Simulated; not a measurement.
# AlFH5NOSi: molecular dynamics, part 2 of 2

Aim: follow the molecule's vibrations and see whether its bonds hold. The start is relaxed first. Runs: 250 steps of 0.25 fs under a Langevin thermostat at 700 K; 250 steps of 0.5 fs under a Langevin thermostat at 2000 K.

RKS PBE0-D4/6-31G. Earlier steps stand in the parts before.

### 10 What the atoms did

The trajectory, every 18 steps (energies from step 0):

| time (fs) | T (K) | potential energy change (meV/atom) |
| --- | --- | --- |
| 0.0 | 1800 | 0.0 |
| 9.0 | 1135 | 86.1 |
| 18.0 | 1416 | 114.1 |
| 27.0 | 1167 | 108.5 |
| 36.0 | 1855 | 93.6 |
| 45.0 | 2061 | 110.2 |
| 54.0 | 1418 | 126.2 |
| 63.0 | 1850 | 150.3 |
| 72.0 | 1923 | 165.8 |
| 81.0 | 1926 | 175.0 |
| 90.0 | 2032 | 243.7 |
| 99.0 | 1977 | 204.2 |
| 108.0 | 2366 | 282.0 |
| 117.0 | 2393 | 304.4 |
| 125.0 | 1635 | 313.3 |

time (fs), T (K) and a bar:
```
      0.0       1800 ############
      5.5        744 
     11.0       1508 #########
     16.5       2087 ###############
     21.5       1059 ####
     27.0       1167 #####
     32.5       1532 #########
     38.0       1808 ############
     43.5       2172 ################
     49.0       1728 ###########
     54.5       1523 #########
     60.0       1901 #############
     65.0       1935 #############
     70.5       2283 #################
     76.0       1648 ##########
     81.5       1763 ############
     87.0       2228 #################
     92.5       1578 #########
     98.0       2139 ################
    103.5       2293 ##################
    108.5       2213 #################
    114.0       2214 #################
    119.5       3392 ##############################
    125.0       1635 ##########
```

### 11 Snapshots as a file

Positions (Å) and forces (eV/Å):

```xyz
10
time_fs=15.5 T=2007 dE=0.7817
Al   -0.391   -0.086   -0.129   -2.560    0.163   -0.084
O    -0.869   -0.316    1.466   -1.621   -0.124    1.690
Si   -1.484   -0.434    3.125    2.301    0.267   -1.409
H    -2.698   -1.270    3.257   -0.492   -0.017   -0.101
H    -0.289   -1.233    3.633   -0.470    0.224    0.546
H    -1.608    0.944    3.850   -0.049   -0.779   -0.558
F     1.123    0.486   -0.296    2.573    0.632   -0.470
N    -1.399    0.134   -1.588   -2.179   -0.384   -2.206
H    -2.407   -0.047   -1.885    1.646   -0.021    1.771
H    -1.050    0.428   -2.509    0.852    0.039    0.821
10
time_fs=31.0 T=1078 dE=1.1861
Al   -0.411   -0.124   -0.212   -1.597   -0.621    3.541
O    -0.998   -0.441    1.426    0.703    0.225   -1.070
Si   -1.345   -0.338    3.097    0.093   -0.132    0.097
H    -2.681   -0.883    3.165   -1.364   -0.149    0.145
H    -0.661   -1.372    3.990    0.495    0.479   -0.342
H    -1.385    1.062    3.784    0.364   -0.637   -0.628
F     1.003    0.680   -0.157    2.585    0.893   -0.159
N    -1.320    0.115   -1.643   -4.891    2.092   -2.540
H    -2.436    0.189   -1.639    3.336   -0.891    0.140
H    -1.065    0.808   -2.385    0.276   -1.259    0.816
10
time_fs=47.0 T=2002 dE=1.1212
Al   -0.476   -0.186   -0.203    3.273    2.771   -0.610
O    -0.908   -0.746    1.288   -0.133   -0.496    2.165
Si   -1.103   -0.431    2.983   -1.383   -0.612    0.186
H    -2.535   -1.135    3.187    1.404    0.500    0.303
H    -0.006   -0.828    4.088   -0.835    0.052   -1.314
H    -1.335    1.061    3.136    0.158   -0.167    0.022
F     1.135    0.743   -0.117   -2.151   -1.492   -0.251
N    -1.294    0.210   -1.730   -0.438   -1.887   -1.078
H    -2.071   -0.361   -2.090    0.052    0.679    0.492
H    -0.678    0.358   -2.525    0.053    0.653    0.085
10
time_fs=62.5 T=1931 dE=1.3642
Al   -0.439   -0.145   -0.185   -3.435   -1.668   -1.818
O    -0.977   -1.048    1.256   -0.123    1.774   -0.160
Si   -0.948   -0.527    2.933   -0.278   -2.327    2.063
H    -1.751   -1.573    3.939    0.753    0.910   -1.512
H     0.472   -0.624    3.454   -0.067    0.098   -0.316
H    -1.479    0.754    3.535   -0.133    0.343   -0.931
F     0.931    0.682   -0.053    3.127    1.594    0.686
N    -1.115    0.157   -1.910    1.284   -1.124    0.781
H    -2.079    0.224   -2.150   -0.769   -0.021    0.008
H    -0.555   -0.015   -2.770   -0.360    0.420    1.199
10
time_fs=78.0 T=1942 dE=1.7861
Al   -0.537   -0.178   -0.254    1.117   -0.986    2.312
O    -1.145   -1.164    1.192    1.289    1.964    0.081
Si   -0.787   -0.616    2.905    0.752   -1.550    0.217
H    -1.122   -1.823    3.881   -0.594    1.018   -0.903
H     0.651   -0.471    3.594   -0.679    0.116   -1.309
H    -1.395    0.759    3.025   -0.276   -0.237    0.219
F     0.952    0.714    0.209   -1.550   -0.734   -0.517
N    -0.917   -0.180   -2.007   -2.574   -0.085    1.071
H    -1.958   -0.331   -2.337    3.599    0.752    0.124
H    -0.208    0.437   -2.409   -1.084   -0.258   -1.295
10
time_fs=94.0 T=1636 dE=1.6985
Al   -0.459   -0.321   -0.329    2.195    1.128    1.827
O    -1.048   -1.039    1.159   -0.322    0.149   -1.515
Si   -0.675   -0.647    2.796   -2.247   -1.986    0.403
H    -1.222   -2.065    3.594    0.960    1.996   -0.708
H     0.769   -0.375    2.849    0.427    0.147    0.555
H    -1.661    0.500    3.150    0.758   -0.372    0.160
F     0.932    0.534    0.456   -1.159   -0.415   -1.313
N    -0.712   -0.220   -2.078   -2.122   -0.397   -3.397
H    -1.408   -0.860   -2.523    0.436   -0.195    1.266
H    -0.609    0.345   -2.981    1.073   -0.055    2.723
10
time_fs=109.5 T=2180 dE=2.9135
Al   -0.470   -0.308   -0.194    2.667    1.432   -3.850
O    -1.035   -0.928    1.137   -2.442   -2.579    4.912
Si   -0.548   -0.716    2.750   -0.487    1.742    4.656
H    -0.932   -1.872    4.008    0.452    1.232   -2.285
H     0.954   -0.218    3.019   -1.235   -0.885   -0.614
H    -1.363    0.758    3.551    0.912   -2.149   -1.513
F     0.967    0.367    0.429    0.561    0.674   -0.427
N    -0.637   -0.128   -1.916   -2.511   -0.034   -2.414
H    -1.268   -0.345   -2.729    0.790   -1.034    1.753
H    -0.464    0.816   -2.157    1.294    1.602   -0.218
10
time_fs=125.0 T=1635 dE=3.1331
Al   -0.380   -0.310   -0.117    1.543   -0.345    4.162
O    -1.100   -0.946    1.438    0.677    0.014   -3.778
Si   -0.315   -0.654    2.881   -2.829    1.049    4.874
H    -0.941   -1.728    4.220    0.744    1.534   -2.121
H     1.114   -0.853    3.070    0.935    0.124   -0.350
H    -0.995    0.927    3.227    1.389   -2.038   -0.188
F     1.217    0.477    0.363   -2.070   -0.930   -0.290
N    -0.673    0.008   -1.795    0.546    2.108    0.186
H    -0.358   -0.682   -2.486   -0.352    1.507   -0.391
H    -0.378    1.083   -1.736   -0.582   -3.023   -2.103
```

Reading of run 2. Against a set 2000 K the second half averages 2159 K with a spread of 402 K. The bonding pattern survives the run.

### 12 Summary of results

The summary covers parts 1 to 2.

| quantity | value |
| --- | --- |
| relaxation of the start | 13 moves, 1.007 eV lower |
| run 1: length | 250 steps of 0.25 fs |
| run 1: temperature, first and last step | 630 and 361 K |
| run 1: temperature, second half | mean 331 K, from 239 to 428 K |
| run 1: potential energy, second half | +41 meV/atom from this run's first step |
| run 1: bonds formed or broken | 0 |
| run 2: length | 250 steps of 0.5 fs |
| run 2: temperature, first and last step | 1800 and 1635 K |
| run 2: temperature, second half | mean 2159 K, from 1480 to 3552 K |
| run 2: potential energy, second half | +219 meV/atom from this run's first step |
| run 2: bonds formed or broken | 0 |

What this shows: Mean temperatures of the second halves: 331 K, 2159 K. No bond formed or broke in any run. A run of 125 fs with 10 atoms shows the motion but fixes no equilibrium value. The nuclei move classically, without zero-point motion, which matters most for hydrogen. The basis is very small, so the numbers are rough.

Wall-clock times with 10 atoms in the input: PBE0-D4/6-31G relaxation, 59 s; PBE0-D4/6-31G dynamics (2 runs), 12 to 13 min each. They ran on one thread of Intel Xeon at 2.6 GHz (Ice Lake). Launch command: `dft run input.yaml --threads 1 --pin off --max-ram 2048MiB --backend cpu --events-out ev --progress --plain --runs-dir out`. This isn't a like-for-like benchmark. The hosts were shared with other jobs. The program was a development build.
